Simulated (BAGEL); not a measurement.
# CH6BNO (SMILES NCBO) at B3LYP/6-31G(d) (density fitting with qzvpp-jkfit, spherical functions)

What is the energy change on altering one bond length of CH6BNO at B3LYP/6-31G* (density fitting with qzvpp-jkfit, spherical functions)? 

Program for the calculation: BAGEL 1.2.2.

1 further run of the same task is left out (set aside as unsound or not needed).

**1. Starting point**

CH6BNO has 10 atoms, charge 0, and is taken as a singlet. As SMILES, `NCBO`. Geometry: relaxed at PBE0-D4/def2-TZVP. This is a higher conformer, about 21 kJ/mol above the lowest found by a separate search.

Bond lengths: N1–C2 1.481 Å, C2–B3 1.567 Å, B3–O4 1.357 Å, N1–H5 1.013 Å, N1–H6 1.014 Å, C2–H7 1.093 Å, C2–H8 1.093 Å, B3–H9 1.208 Å, O4–H10 0.960 Å. Some angles: N1–C2–B3 107.1°, C2–B3–O4 119.4°, N1–C2–H7 108.1°, N1–C2–H8 107.9°, B3–C2–H7 113.1°, B3–C2–H8 113.6°, C2–N1–H5 110.4°, C2–N1–H6 110.6°, C2–B3–H9 120.9°, O4–B3–H9 119.4°.

**2. The energy at B3LYP/6-31G(d) (density fitting with qzvpp-jkfit, spherical functions)**

input.json reads:

```json
{ "bagel" : [

{
  "title" : "molecule",
  "basis" : "6-31gs.json",
  "df_basis" : "qzvpp-jkfit",
  "angstrom" : true,
  "geometry" : [
    { "atom" : "N", "xyz" : [   -1.414000,   -0.250000,   -0.623800 ] },
    { "atom" : "C", "xyz" : [   -0.269700,   -0.840100,    0.108200 ] },
    { "atom" : "B", "xyz" : [    0.693000,    0.337600,    0.484300 ] },
    { "atom" : "O", "xyz" : [    1.835400,    0.517600,   -0.226100 ] },
    { "atom" : "H", "xyz" : [   -1.090500,    0.234300,   -1.453200 ] },
    { "atom" : "H", "xyz" : [   -1.888600,    0.437000,   -0.048900 ] },
    { "atom" : "H", "xyz" : [    0.199100,   -1.587200,   -0.538100 ] },
    { "atom" : "H", "xyz" : [   -0.666000,   -1.375000,    0.975500 ] },
    { "atom" : "H", "xyz" : [    0.378300,    1.154100,    1.316700 ] },
    { "atom" : "H", "xyz" : [    2.306200,    1.320700,    0.008300 ] }
  ]
},
{ "title" : "ks", "xc_func" : "b3lyp" },
{ "title" : "print", "file" : "orbitals.molden", "orbitals" : true }

]}
```

The basis set 6-31G* is read from a file made from the Basis Set Exchange's data (not shown).

The run is started by

```bash
BAGEL_NUM_THREADS=1 BAGEL input.json > input.out
```

The log of the run:

```text
* using 1 threads per process

  ===============================================================
  ===============================================================

  *** Geometry ***

  { "atom" : "N", "xyz" : [     -2.672073,     -0.472432,     -1.178811 ] },
  { "atom" : "C", "xyz" : [     -0.509659,     -1.587559,      0.204468 ] },
  { "atom" : "B", "xyz" : [      1.309580,      0.637972,      0.915194 ] },
  { "atom" : "O", "xyz" : [      3.468403,      0.978122,     -0.427267 ] },
  { "atom" : "H", "xyz" : [     -2.060746,      0.442763,     -2.746150 ] },
  { "atom" : "H", "xyz" : [     -3.568937,      0.825810,     -0.092408 ] },
  { "atom" : "H", "xyz" : [      0.376244,     -2.999373,     -1.016862 ] },
  { "atom" : "H", "xyz" : [     -1.258558,     -2.598373,      1.843428 ] },
  { "atom" : "H", "xyz" : [      0.714883,      2.180933,      2.488202 ] },
  { "atom" : "H", "xyz" : [      4.358086,      2.495761,      0.015685 ] },

  Number of auxiliary basis functions:      412

  Since a DF basis is specified, we compute 2- and 3-index integrals:
    o Being stored without compression. Storage requirement is 0.015 GB

  Number of basis functions:       68
  Number of electrons      :       32

    * METHOD: MOLECULE                             0.18

  *** Kohn-Sham DFT ***

    * Removing 18986 points whose weight is below 1.00e-10
    * Grid points: 130074

  === Nuclear Repulsion ===
   113.7116523816

       - DIIS with orbital gradients will be used.

  === KS iteration (b3lyp / 6-31gs.json) ===
      0       -173.39339795          0.14605526           0.30
      1       -169.64518758          0.15174265           0.29
      2       -178.95091577          0.17241378           0.31
      3       -193.92053086          0.08102451           0.27
      4       -195.89498060          0.04469050           0.27
      5       -196.28568779          0.03057915           0.30
      6       -196.44208835          0.01976297           0.28
      7       -196.56091272          0.00484069           0.27
      8       -196.56657787          0.00193835           0.28
      9       -196.56753523          0.00083424           0.27
     10       -196.56774248          0.00006582           0.27
     11       -196.56774412          0.00002135           0.30
     12       -196.56774425          0.00001205           0.28
     13       -196.56774429          0.00000224           0.28
     14       -196.56774429          0.00000052           0.28
     15       -196.56774429          0.00000037           0.29
     16       -196.56774429          0.00000010           0.28
     17       -196.56774429          0.00000003           0.28
     18       -196.56774429          0.00000001           0.29
    * SCF iteration converged.

    * Permanent dipole moment:
           (   -0.419219,    -0.803989,    -0.199631) a.u.

    * METHOD: KS                                   6.05

    * METHOD: PRINT                                0.01

  ===============================================================
```

It took 6.6 s on 1 thread of Intel Xeon 6975P-C (Granite Rapids), shared host; peak memory 0.41 GiB.

**3. The distorted shape**

calc.json reads:

```json
{ "bagel" : [

{
  "title" : "molecule",
  "basis" : "6-31gs.json",
  "df_basis" : "qzvpp-jkfit",
  "angstrom" : true,
  "geometry" : [
    { "atom" : "N", "xyz" : [   -1.462531,   -0.322655,   -0.499374 ] },
    { "atom" : "C", "xyz" : [   -0.318231,   -0.912755,    0.232626 ] },
    { "atom" : "B", "xyz" : [    0.644469,    0.264945,    0.608726 ] },
    { "atom" : "O", "xyz" : [    1.786869,    0.444945,   -0.101674 ] },
    { "atom" : "H", "xyz" : [   -1.090500,    0.234300,   -1.453200 ] },
    { "atom" : "H", "xyz" : [   -1.937131,    0.364345,    0.075526 ] },
    { "atom" : "H", "xyz" : [    0.150569,   -1.659855,   -0.413674 ] },
    { "atom" : "H", "xyz" : [   -0.714531,   -1.447655,    1.099926 ] },
    { "atom" : "H", "xyz" : [    0.329769,    1.081445,    1.441126 ] },
    { "atom" : "H", "xyz" : [    2.257669,    1.248045,    0.132726 ] }
  ]
},
{ "title" : "ks", "xc_func" : "b3lyp", "charge" : 0 },
{ "title" : "print", "file" : "orbitals.molden", "orbitals" : true }

]}
```

The basis set 6-31G* is read from a file made from the Basis Set Exchange's data (not shown).

The run is started by

```bash
BAGEL_NUM_THREADS=1 BAGEL calc.json > calc.out
```

The log of the run:

```text
* using 1 threads per process

  ===============================================================
  ===============================================================

  *** Geometry ***

  { "atom" : "N", "xyz" : [     -2.763783,     -0.609730,     -0.943680 ] },
  { "atom" : "C", "xyz" : [     -0.601369,     -1.724857,      0.439599 ] },
  { "atom" : "B", "xyz" : [      1.217870,      0.500673,      1.150325 ] },
  { "atom" : "O", "xyz" : [      3.376693,      0.840824,     -0.192136 ] },
  { "atom" : "H", "xyz" : [     -2.060746,      0.442763,     -2.746150 ] },
  { "atom" : "H", "xyz" : [     -3.660647,      0.688512,      0.142723 ] },
  { "atom" : "H", "xyz" : [      0.284534,     -3.136671,     -0.781731 ] },
  { "atom" : "H", "xyz" : [     -1.350268,     -2.735671,      2.078559 ] },
  { "atom" : "H", "xyz" : [      0.623173,      2.043635,      2.723333 ] },
  { "atom" : "H", "xyz" : [      4.266376,      2.358463,      0.250816 ] },

  Number of auxiliary basis functions:      412

  Since a DF basis is specified, we compute 2- and 3-index integrals:
    o Being stored without compression. Storage requirement is 0.015 GB

  Number of basis functions:       68
  Number of electrons      :       32

    * METHOD: MOLECULE                             0.17

  *** Kohn-Sham DFT ***

    * Removing 18815 points whose weight is below 1.00e-10
    * Grid points: 130245

  === Nuclear Repulsion ===
   113.0906418880

       - DIIS with orbital gradients will be used.

  === KS iteration (b3lyp / 6-31gs.json) ===
      0       -173.31859302          0.14522098           0.33
      1       -169.69989901          0.14947588           0.31
      2       -178.66986863          0.17116498           0.34
      3       -193.84736671          0.08153035           0.27
      4       -195.79784823          0.04761769           0.31
      5       -196.21384097          0.03359386           0.30
      6       -196.37351158          0.02390281           0.33
      7       -196.54442753          0.00599579           0.31
      8       -196.55271261          0.00291242           0.27
      9       -196.55500333          0.00107022           0.35
     10       -196.55533924          0.00008760           0.34
     11       -196.55534218          0.00002842           0.34
     12       -196.55534232          0.00002188           0.35
     13       -196.55534245          0.00000418           0.32
     14       -196.55534246          0.00000119           0.31
     15       -196.55534246          0.00000113           0.31
     16       -196.55534246          0.00000022           0.34
     17       -196.55534246          0.00000007           0.37
     18       -196.55534246          0.00000001           0.39
    * SCF iteration converged.

    * Permanent dipole moment:
           (   -0.419074,    -0.791777,    -0.217982) a.u.

    * METHOD: KS                                   6.89

    * METHOD: PRINT                                0.01

  ===============================================================
```

Wall time 7.5 s (1 thread of Intel Xeon 6975P-C (Granite Rapids), shared host); peak memory 0.41 GiB.

**4. Results**

At B3LYP/6-31G* (density fitting with qzvpp-jkfit, spherical functions):

| quantity | value |
| --- | --- |
| first shape: total energy | -196.56774 Eh |
| first shape: dipole moment | 2.36 D |
| first shape: HOMO energy | -5.93 eV |
| first shape: LUMO energy | 0.29 eV |
| first shape: HOMO–LUMO gap | 6.22 eV |
| distorted shape: total energy | -196.55534 Eh |
| distorted shape: dipole moment | 2.34 D |
| distorted shape: HOMO energy | -5.93 eV |
| distorted shape: LUMO energy | 0.28 eV |
| distorted shape: HOMO–LUMO gap | 6.21 eV |
| energy change with the N1–H5 bond stretched from 1.013 to 1.165 Å | 0.337 eV |

With the N1–H5 bond stretched from 1.013 to 1.165 Å the energy rises by 0.34 eV (32.6 kJ/mol). The first shape isn't relaxed at this level, so the change isn't measured from a minimum.
